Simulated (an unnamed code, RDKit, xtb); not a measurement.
# Isomers of C3H6B2F2O, a sample narrowed down

Which of a sample of isomers of C3H6B2F2O is the most stable in the gas at 298.15 K, and what are its properties? The sample is small against all isomers, and the most stable one of this formula need not be in it.

The funnel: GFN2-xTB relaxations, single points with a density functional, relaxations at B3LYP/def2-SVP, harmonic vibrations (at GFN2-xTB), and a last energy at a higher level. All values are calculated.

### Step 1. Candidates

Isomers were taken from a list of plausible structures; this is a sample, not all of them. That gives 11 candidates.

```csv
label,SMILES,spin
c001,CBO/C=C/B(F)F,singlet
c024,BOB(F)[C@@H]1C[C@H]1F,singlet
c029,CBO/C=C\B(F)F,singlet
c196,B/C(=C/OC)B(F)F,singlet
c324,C=C(BOC)B(F)F,singlet
c406,B[C@@H]1O[C@H]1CB(F)F,singlet
c701,BOB(F)[C@@H]1C[C@@H]1F,singlet
c773,BOB/C=C/C(F)F,singlet
c815,BOB/C=C\C(F)F,singlet
c901,B/C(=C\OC)B(F)F,singlet
c957,BC(=C)OCB(F)F,singlet
```

Candidates are built by distance geometry, with a force field where one applies, in up to four conformers (letters a to d).

### Step 2. First filter: tight binding

All 33 starts are relaxed the same way. One of them, c324a (taken from a list of plausible isomers, embedded by distance geometry and UFF), in full:

Contents of start.xyz:

```xyz
14
c324a
C      0.195197     1.351978    -0.307825
C      0.452440     0.257676    -0.997434
C     -2.457453    -1.092871    -0.050029
B     -0.198082    -1.121859    -0.644779
B      1.457084     0.306447    -2.204441
F      2.092111     1.536548    -2.577369
F      1.723745    -0.933557    -2.967092
O     -1.180811    -1.245092     0.489734
H      0.620656     2.304132    -0.555301
H     -0.450550     1.336629     0.546072
H      0.092262    -2.119319    -1.220094
H     -3.181569    -1.180987     0.830030
H     -2.631747    -0.079335    -0.495214
H     -2.714675    -1.925962    -0.739334
```

On the command line:

```
xtb start.xyz --gfn 2 --opt
```

Output (excerpt; [...] marks lines left out):

```text
* xtb version 6.7.1
[...]
          :  # basis functions                  38          :
[...]
          :  # electrons                        44          :
[...]
          :  Hamiltonian                  GFN2-xTB          :
[...]
          :  net charge                          0          :
          :  unpaired electrons                  0          :
[...]
   *** convergence criteria satisfied after 12 iterations ***
[...]
   *** GEOMETRY OPTIMIZATION CONVERGED AFTER 31 ITERATIONS ***
[...]
   *** convergence criteria satisfied after 3 iterations ***
[...]
         ::                     SUMMARY                     ::
         :::::::::::::::::::::::::::::::::::::::::::::::::::::
         :: total energy             -25.577437387890 Eh    ::
         :: gradient norm              0.000550698615 Eh/a0 ::
         :: HOMO-LUMO gap              3.374504911682 eV    ::
         ::.................................................::
         :: SCC energy               -25.800687922916 Eh    ::
         :: -> isotropic ES            0.087502682863 Eh    ::
         :: -> anisotropic ES          0.004048074280 Eh    ::
         :: -> anisotropic XC          0.000315914708 Eh    ::
         :: -> dispersion             -0.007597743142 Eh    ::
         :: repulsion energy           0.223250535026 Eh    ::
         :: add. restraining           0.000000000000 Eh    ::
         :: total charge               0.000000000000 e     ::
         :::::::::::::::::::::::::::::::::::::::::::::::::::::
[...]
        22        2.0000           -0.4044506             -11.0057 (HOMO)
        23                         -0.2804398              -7.6312 (LUMO)
[...]
     #   Z          covCN         q      C6AA      α(0)
     1   6          2.841    -0.057    29.401     8.886
     2   6          2.781    -0.158    32.079     9.277
     3   6          3.641     0.025    20.515     6.513
     4   5          2.643     0.316    17.049     6.964
     5   5          2.352     0.507    20.384     8.596
     6   9          0.723    -0.266    11.949     4.082
     7   9          0.723    -0.267    11.954     4.083
     8   8          1.639    -0.279    18.656     5.830
     9   1          0.926     0.057     2.230     2.335
    10   1          0.926     0.064     2.155     2.295
    11   1          0.935    -0.105     5.720     3.739
    12   1          0.924     0.059     2.215     2.327
    13   1          0.924     0.059     2.211     2.325
    14   1          0.924     0.045     2.386     2.416
[...]
     #   Z sym  total        # sym  WBO       # sym  WBO       # sym  WBO
 ---------------------------------------------------------------------------
     1   6      3.977 --     2      1.866    10      0.974     9      0.974
     2   6      3.963 --     1      1.866     5      1.034     4      0.982
     3   6      3.943 --     8      0.981    14      0.978    13      0.975
                            12      0.975
     4   5      3.366 --     8      1.324     2      0.982    11      0.955
     5   5      3.261 --     7      1.067     6      1.065     2      1.034
     6   9      1.163 --     5      1.065
     7   9      1.164 --     5      1.067
     8   8      2.380 --     4      1.324     3      0.981
     9   1      0.996 --     1      0.974
    10   1      0.996 --     1      0.974
    11   1      0.989 --     4      0.955
    12   1      0.997 --     3      0.975
[...]
molecular dipole:
                 x           y           z       tot (Debye)
 q only:       -1.117      -0.194       0.914
   full:       -1.156      -0.166       0.929       3.793
molecular quadrupole (traceless):
[...]
          | TOTAL ENERGY              -25.577437387890 Eh   |
          | GRADIENT NORM               0.000550698615 Eh/α |
          | HOMO-LUMO GAP               3.374504911682 eV   |
           -------------------------------------------------
[...]
```

### Step 3. Distinct minima at GFN2-xTB

33 of the 33 relaxations converged; 8 ended on a minimum already found. 25 distinct structures remain, the lowest 22 here:

```csv
label,start,SMILES after,spin,energy (kcal/mol)
c701a,drawn,BOB(F)[C@@H]1C[C@@H]1F,singlet,0.0
c024c,drawn,BOB(F)[C@@H]1C[C@H]1F,singlet,0.3
c024d,drawn,BOB(F)[C@@H]1C[C@H]1F,singlet,0.7
c701c,drawn,BOB(F)[C@@H]1C[C@@H]1F,singlet,1.5
c001d,drawn,CBO/C=C/B(F)F,singlet,2.9
c001b,drawn,CBO/C=C/B(F)F,singlet,3.5
c001c,drawn,CBO/C=C/B(F)F,singlet,3.5
c001a,drawn,CBO/C=C/B(F)F,singlet,3.7
c029a,drawn,CBO/C=C\B(F)F,singlet,5.0
c029b,drawn,CBO/C=C\B(F)F,singlet,5.2
c324a,drawn,C=C(BOC)B(F)F,singlet,14.8
c324b,drawn,C=C(BOC)B(F)F,singlet,14.9
c773c,drawn,BOB/C=C/C(F)F,singlet,34.8
c773b,drawn,BOB/C=C/C(F)F,singlet,35.1
c773d,drawn,BOB/C=C/C(F)F,singlet,35.1
c815d,drawn,BOB/C=C\C(F)F,singlet,35.6
c815a,drawn,BOB/C=C\C(F)F,singlet,36.0
c196a,drawn,B/C(=C/OC)B(F)F,singlet,36.7
c815b,drawn,BOB/C=C\C(F)F,singlet,36.7
c901a,drawn,B/C(=C\OC)B(F)F,singlet,36.8
c406b,drawn,B[C@@H]1O[C@H]1CB(F)F,singlet,39.0
c406c,drawn,B[C@@H]1O[C@H]1CB(F)F,singlet,39.2
```

### Step 4. Screening with a density functional

A choice of the minima (the low ones first, few conformers of a pattern, up to a cap) and the lowest that fell apart get a single point at r2SCAN-D4/def2-SVP on the tight-binding geometry, and one at HF/STO-3G for comparison. The lowest singlets are also tried as triplets at the same geometry (label ending in t). Within 30 kcal/mol but not screened, among others: c001c, c001a. The first, c701a:

Contents of input.yaml:

```yaml
crystal:
  periodic: [false, false, false]
  atoms:
    - {symbol: C, position_ang: [-1.521600, -0.186565, -1.394915]}
    - {symbol: C, position_ang: [-1.523085, -1.444868, -0.543711]}
    - {symbol: C, position_ang: [-0.824228, -1.441886, -1.850767]}
    - {symbol: B, position_ang: [1.525225, 0.988855, 0.406574]}
    - {symbol: B, position_ang: [-0.701121, 1.082783, -0.939234]}
    - {symbol: F, position_ang: [-1.197992, 2.293559, -1.258979]}
    - {symbol: F, position_ang: [0.538882, -1.466099, -1.850662]}
    - {symbol: O, position_ang: [0.404122, 1.044772, -0.256252]}
    - {symbol: H, position_ang: [1.488473, 0.958243, 1.583926]}
    - {symbol: H, position_ang: [2.543374, 0.961571, -0.182589]}
    - {symbol: H, position_ang: [-2.444681, 0.026241, -1.921143]}
    - {symbol: H, position_ang: [-2.438988, -2.005786, -0.447443]}
    - {symbol: H, position_ang: [-0.904789, -1.436424, 0.340920]}
    - {symbol: H, position_ang: [-1.196391, -2.000907, -2.700308]}
basis:
  gaussian: {orbitals: def2-SVP}
hamiltonian: {xc: {name: r2SCAN}, dispersion: d4}
scf: {lower_state_search: off}
```

On the command line:

```
dft run input.yaml --threads 4 --pin off --max-ram 7830MiB --events-out events.jsonl --progress --plain --runs-dir runs
```

Output (excerpt; [...] marks lines left out):

```text
Warning: RAYON_NUM_THREADS=4 ignored (pool sized by the plan → 4); use --threads N
Functional definition: r2SCAN
  name "r2SCAN"
[...]
1569 factors; their error is unknown
[...]
mean field -12029.68457904 eV, -442.0827542666 hartree, gradient 6.0e-6 eV, S^2 0.000000; 0 other end points of the search recorded, 0 dependent functions left out
reference -12029.68459036 eV, -442.0827546827 hartree; 30, 30 occupied and 112, 112 virtual orbitals, 1569 factors
Total energy: -12029.76279165 eV, -442.0856285272 hartree
Checks for a lower state left out: stability, starts, cluster_reference, orbital_swaps, neighbouring_geometries, increment
```

Run time: 1.6 s. Hardware: 4 threads of Arm Neoverse V2, shared host; peak memory 0.19 GiB.

Relative energies in kcal/mol, each column from its lowest structure that stays in one piece:

```csv
label,SMILES,spin,GFN2-xTB,HF/STO-3G,r2SCAN-D4/def2-SVP
c029a,CBO/C=C\B(F)F,singlet,5.0,0.1,0.0
c001b,CBO/C=C/B(F)F,singlet,3.5,0.0,0.0
c001d,CBO/C=C/B(F)F,singlet,2.9,1.9,1.1
c029b,CBO/C=C\B(F)F,singlet,5.2,1.2,2.1
c324b,C=C(BOC)B(F)F,singlet,14.9,6.6,8.0
c324a,C=C(BOC)B(F)F,singlet,14.8,6.6,8.2
c701a,BOB(F)[C@@H]1C[C@@H]1F,singlet,0.0,16.5,31.7
c024c,BOB(F)[C@@H]1C[C@H]1F,singlet,0.3,16.4,32.2
c701c,BOB(F)[C@@H]1C[C@@H]1F,singlet,1.5,16.3,32.2
c024d,BOB(F)[C@@H]1C[C@H]1F,singlet,0.7,16.5,32.7
c029at,CBO/C=C\B(F)F,triplet,–,–,83.7
```

Measured from c029a, GFN2-xTB misplaces c024d by 37 kcal/mol against r2SCAN-D4/def2-SVP, so minima dropped on its energies alone could hide the lowest isomer.

### Step 5. Relaxing the best candidates

3 candidates are relaxed at B3LYP/def2-SVP (chosen among the lowest in one piece, one conformer a pattern). The first, c029a:

Contents of input.yaml:

```yaml
crystal:
  periodic: [false, false, false]
  atoms:
    - {symbol: C, position_ang: [-0.816249, 3.135740, -1.394293]}
    - {symbol: C, position_ang: [1.595516, 0.308294, -0.735216]}
    - {symbol: C, position_ang: [2.057782, -0.756237, -1.408571]}
    - {symbol: B, position_ang: [0.220966, 2.246634, -0.606946]}
    - {symbol: B, position_ang: [1.656554, -1.155255, -2.843639]}
    - {symbol: F, position_ang: [0.803794, -0.497712, -3.604471]}
    - {symbol: F, position_ang: [2.167133, -2.229493, -3.426238]}
    - {symbol: O, position_ang: [0.710408, 1.165252, -1.248703]}
    - {symbol: H, position_ang: [-0.368580, 3.527645, -2.305564]}
    - {symbol: H, position_ang: [-1.192483, 3.975840, -0.818593]}
    - {symbol: H, position_ang: [-1.667286, 2.539694, -1.717724]}
    - {symbol: H, position_ang: [0.577358, 2.488448, 0.495181]}
    - {symbol: H, position_ang: [1.929772, 0.523632, 0.280220]}
    - {symbol: H, position_ang: [2.771676, -1.381710, -0.893861]}
basis:
  gaussian: {orbitals: def2-SVP}
hamiltonian: {xc: {name: B3LYP}}
scf: {lower_state_search: off}
relax: {f_tol: 0.006}
```

On the command line:

```
dft run input.yaml --threads 4 --pin off --max-ram 7830MiB --events-out events.jsonl --progress --plain --runs-dir runs
```

Output (excerpt; [...] marks lines left out):

```text
Warning: RAYON_NUM_THREADS=4 ignored (pool sized by the plan → 4); use --threads N
[...]
Functional definition: B3LYP
  name "B3LYP"
[...]
1578 factors; integrals over basis functions are off by at most 3.0e-4 eV
[...]
mean field -12037.67413272 eV, -442.3763649488 hartree, gradient 7.6e-6 eV, S^2 0.000000; 0 other end points of the search recorded, 0 dependent functions left out
[...]
reference -12037.67441947 eV, -442.3763754867 hartree; 30, 30 occupied and 112, 112 virtual orbitals, 1578 factors
relax step   1: F+E_penalty+E_count = -12037.67413272 eV  Δ(F+E_penalty+E_count) = +0.000e0 eV  max|allowed force component| = 8.839e-1 eV/Å  Δτ_max = 0.0000 Å  (16 SCF iters, accepted)
[...]
relax step   8: F+E_penalty+E_count = -12037.74466793 eV  Δ(F+E_penalty+E_count) = -5.411e-4 eV  max|allowed force component| = 1.876e-2 eV/Å  Δτ_max = 0.0161 Å  (22 SCF iters, accepted)
[...]
Atom 5 at     0.647439    -0.721567    -3.524768 Å, force     0.000436    -0.000514     0.000451 eV/Å
Atom 6 at     2.078259    -2.443685    -3.276843 Å, force    -0.000519     0.000446     0.000316 eV/Å
Atom 7 at     0.700213     1.159775    -1.324931 Å, force    -0.000257    -0.000740    -0.000822 eV/Å
Atom 8 at    -0.447918     4.205900    -1.543489 Å, force    -0.000788    -0.001352     0.000102 eV/Å
Atom 9 at    -1.699517     3.290485    -0.719386 Å, force     0.001197    -0.000065    -0.001455 eV/Å
Atom 10 at    -1.174088     2.780971    -2.358803 Å, force     0.000332     0.000576     0.000703 eV/Å
Atom 11 at     0.758601     2.584138     0.364235 Å, force    -0.000830    -0.000323    -0.001771 eV/Å
Atom 12 at     2.041246     0.661622     0.164475 Å, force     0.000254    -0.000466     0.000059 eV/Å
Atom 13 at     2.831406    -1.347984    -0.889714 Å, force    -0.000147     0.000092     0.000025 eV/Å
Dipole moment:     0.055722     0.329950     0.456307 e Å
Checks for a lower state left out: stability, starts, cluster_reference, orbital_swaps, neighbouring_geometries, increment
```

It took 55 s on 4 threads of Arm Neoverse V2, shared host; peak memory 0.36 GiB.

Energy change by step (eV): 0.0000, -0.0571, -0.0674, -0.0676, -0.0646, -0.0684, -0.0700, -0.0705, -0.0707, -0.0766, -0.0760, -0.0784, -0.0805, -0.0803, -0.0834, -0.0859, -0.0877, -0.0890, -0.0903, -0.0928, -0.0933, -0.0936, -0.0942, -0.0945, -0.0943, -0.0946, -0.0947, -0.0947, -0.0948, -0.0948.

After the run. Bond lengths: C2–C3 1.346 Å, C1–B4 1.560 Å, C3–B5 1.544 Å, B5–F6 1.324 Å, B5–F7 1.329 Å, C2–O8 1.354 Å, B4–O8 1.370 Å, C1–H9 1.105 Å, C1–H10 1.105 Å, C1–H11 1.100 Å, B4–H12 1.214 Å, C2–H13 1.099 Å, C3–H14 1.094 Å. Some angles: C2–C3–B5 126.4°, C3–C2–O8 123.2°, C1–B4–O8 119.6°, C3–B5–F6 123.9°, C3–B5–F7 119.8°, F6–B5–F7 116.2°, C2–O8–B4 123.8°, C2–C3–H14 115.2°, B5–C3–H14 118.4°, C3–C2–H13 122.5°.

### Step 6. Ranking at B3LYP/def2-SVP

```csv
label,spin,r2SCAN-D4/def2-SVP (kcal/mol),"B3LYP/def2-SVP, relaxed (kcal/mol)",time
c029a,singlet,0.0,0.0,55 s
c001b,singlet,0.0,0.7,14 s
c324b,singlet,8.0,7.1,44 s
```

c029a: Bond lengths: C2–C3 1.346 Å, C1–B4 1.560 Å, C3–B5 1.544 Å, B5–F6 1.324 Å, B5–F7 1.329 Å, C2–O8 1.354 Å, B4–O8 1.370 Å, C1–H9 1.105 Å, C1–H10 1.105 Å, C1–H11 1.100 Å, B4–H12 1.214 Å, C2–H13 1.099 Å, C3–H14 1.094 Å. Some angles: C2–C3–B5 126.4°, C3–C2–O8 123.2°, C1–B4–O8 119.6°, C3–B5–F6 123.9°, C3–B5–F7 119.8°, F6–B5–F7 116.2°, C2–O8–B4 123.8°, C2–C3–H14 115.2°, B5–C3–H14 118.4°, C3–C2–H13 122.5°.

c001b: Bond lengths: C2–C3 1.345 Å, C1–B4 1.572 Å, C3–B5 1.538 Å, B5–F6 1.326 Å, B5–F7 1.331 Å, C2–O8 1.352 Å, B4–O8 1.375 Å, C1–H9 1.099 Å, C1–H10 1.105 Å, C1–H11 1.105 Å, B4–H12 1.207 Å, C2–H13 1.096 Å, C3–H14 1.094 Å. Some angles: C2–C3–B5 120.7°, C3–C2–O8 122.2°, C1–B4–O8 123.4°, C3–B5–F6 121.9°, C3–B5–F7 121.7°, F6–B5–F7 116.4°, C2–O8–B4 126.0°, C2–C3–H14 117.9°, B5–C3–H14 121.4°, C3–C2–H13 121.7°.

c324b: Bond lengths: C1–C2 1.354 Å, C2–B4 1.566 Å, C2–B5 1.559 Å, B5–F6 1.331 Å, B5–F7 1.323 Å, C3–O8 1.413 Å, B4–O8 1.345 Å, C1–H9 1.097 Å, C1–H10 1.097 Å, B4–H11 1.218 Å, C3–H12 1.102 Å, C3–H13 1.102 Å, C3–H14 1.103 Å. Some angles: C1–C2–B4 117.8°, C1–C2–B5 117.4°, B4–C2–B5 124.8°, C2–B4–O8 120.5°, C2–B5–F6 121.1°, C2–B5–F7 123.2°, F6–B5–F7 115.7°, C3–O8–B4 124.0°, C2–C1–H9 122.4°, C2–C1–H10 121.7°.

### Step 7. Vibrations and thermal terms

The lowest few in one piece go on as finalists. In this search the thermal terms come from GFN2-xTB at its own nearest minimum. The first, c029a:

Contents of start.xyz:

```xyz
14
c029a
C     -0.830114     3.179639    -1.392940
C      1.643724     0.337977    -0.807554
C      2.063938    -0.781274    -1.425103
B      0.263382     2.302716    -0.707841
B      1.569789    -1.317941    -2.785756
F      0.647439    -0.721567    -3.524768
F      2.078259    -2.443685    -3.276843
O      0.700213     1.159775    -1.324931
H     -0.447918     4.205900    -1.543489
H     -1.699517     3.290485    -0.719386
H     -1.174088     2.780971    -2.358803
H      0.758601     2.584138     0.364235
H      2.041246     0.661622     0.164475
H      2.831406    -1.347984    -0.889714
```

On the command line:

```
xtb start.xyz --gfn 2 --ohess tight
```

Output (excerpt; [...] marks lines left out):

```text
* xtb version 6.7.1
[...]
          :  # basis functions                  38          :
[...]
          :  # electrons                        44          :
[...]
          :  Hamiltonian                  GFN2-xTB          :
[...]
          :  net charge                          0          :
          :  unpaired electrons                  0          :
[...]
   *** convergence criteria satisfied after 12 iterations ***
[...]
   *** GEOMETRY OPTIMIZATION CONVERGED AFTER 11 ITERATIONS ***
[...]
   *** convergence criteria satisfied after 3 iterations ***
[...]
         ::                     SUMMARY                     ::
         :::::::::::::::::::::::::::::::::::::::::::::::::::::
         :: total energy             -25.593726144337 Eh    ::
         :: gradient norm              0.000338606939 Eh/a0 ::
         :: HOMO-LUMO gap              3.713624866028 eV    ::
         ::.................................................::
         :: SCC energy               -25.822588687576 Eh    ::
         :: -> isotropic ES            0.088405756013 Eh    ::
         :: -> anisotropic ES          0.004401003097 Eh    ::
         :: -> anisotropic XC         -0.001452840469 Eh    ::
         :: -> dispersion             -0.007312024881 Eh    ::
         :: repulsion energy           0.228862543238 Eh    ::
         :: add. restraining           0.000000000000 Eh    ::
         :: total charge              -0.000000000000 e     ::
         :::::::::::::::::::::::::::::::::::::::::::::::::::::
[...]
        22        2.0000           -0.4214203             -11.4674 (HOMO)
        23                         -0.2849471              -7.7538 (LUMO)
[...]
molecular dipole:
                 x           y           z       tot (Debye)
 q only:        0.140       0.675       0.975
   full:        0.193       0.620       0.995       3.020
molecular quadrupole (traceless):
[...]
          | TOTAL ENERGY              -25.593726144341 Eh   |
          | TOTAL ENTHALPY            -25.488826288531 Eh   |
          | TOTAL FREE ENERGY         -25.534915588357 Eh   |
          | GRADIENT NORM               0.000338757489 Eh/α |
[...]
```

### Step 8. Zero-point energy and free-energy terms

As xtb prints them, at 298.15 K, with its own treatment of low modes:

```csv
label,SMILES,spin,lowest mode (cm⁻¹),zero-point (kcal/mol),G − E (kcal/mol)
c029a,CBO/C=C\B(F)F,singlet,42,59.2,36.9
c001b,CBO/C=C/B(F)F,singlet,16,59.3,36.9
c324b,C=C(BOC)B(F)F,singlet,24i,59.2,37.9
```

c324b keeps an imaginary mode, a small one that points to a nearly free motion; the harmonic terms are rough for it.

### Step 9. The final energy

Each finalist gets a single point at CCSD(T)/def2-SVP + MP2/def2-TZVPP - MP2/def2-SVP.

c029a, CCSD(T)/def2-SVP:

Contents of input.yaml:

```yaml
crystal:
  periodic: [false, false, false]
  atoms:
    - {symbol: C, position_ang: [-0.830114, 3.179639, -1.392940]}
    - {symbol: C, position_ang: [1.643724, 0.337977, -0.807554]}
    - {symbol: C, position_ang: [2.063938, -0.781274, -1.425103]}
    - {symbol: B, position_ang: [0.263382, 2.302716, -0.707841]}
    - {symbol: B, position_ang: [1.569789, -1.317941, -2.785756]}
    - {symbol: F, position_ang: [0.647439, -0.721567, -3.524768]}
    - {symbol: F, position_ang: [2.078259, -2.443685, -3.276843]}
    - {symbol: O, position_ang: [0.700213, 1.159775, -1.324931]}
    - {symbol: H, position_ang: [-0.447918, 4.205900, -1.543489]}
    - {symbol: H, position_ang: [-1.699517, 3.290485, -0.719386]}
    - {symbol: H, position_ang: [-1.174088, 2.780971, -2.358803]}
    - {symbol: H, position_ang: [0.758601, 2.584138, 0.364235]}
    - {symbol: H, position_ang: [2.041246, 0.661622, 0.164475]}
    - {symbol: H, position_ang: [2.831406, -1.347984, -0.889714]}
basis:
  gaussian:
    orbitals: def2-SVP
total_charge: 0
correlation:
  method: ccsd_t
  frozen_orbitals: {C: 1, F: 1, H: 0, O: 1, B: 1}
```

On the command line:

```
dft run input.yaml --threads 4 --pin off --max-ram 7830MiB --events-out events.jsonl --progress --plain --runs-dir runs
```

Output (excerpt; [...] marks lines left out):

```text
Warning: RAYON_NUM_THREADS=4 ignored (pool sized by the plan → 4); use --threads N
Functional definition: HF
  name "HF"
[...]
1420 factors; integrals over basis functions are off by at most 1.1e-3 eV
[...]
mean field -11974.09668179 eV, -440.0399367216 hartree, gradient 1.8e-6 eV, S^2 0.000000; 0 other end points of the search recorded, 0 dependent functions left out
8 core orbitals not correlated: weight in the atoms' cores, before any rotation towards them, 1.000 or more for the frozen orbitals, at most 0.000 for the correlated occupied ones
reference -11974.09668179 eV, -440.0399367216 hartree; 22, 22 occupied and 112, 112 virtual orbitals, 1420 factors
second order -30.14453179 eV of doubles, -0.00000000 eV of singles
cycle   1  -30.68319147 eV  change   -5.4e-1 eV  update   1.3e-1
[...]
cycle  10  -31.60610816 eV  change   -2.9e-5 eV  update   1.8e-5
perturbative correction -0.86725968 eV, -0.0318712053 hartree
Total energy: -12006.57004963 eV, -441.2333109785 hartree
```

Run time: 30 s. Hardware: 4 threads of Arm Neoverse V2, shared host; peak memory 1.3 GiB.

(Part 1 of 2 ends here.)
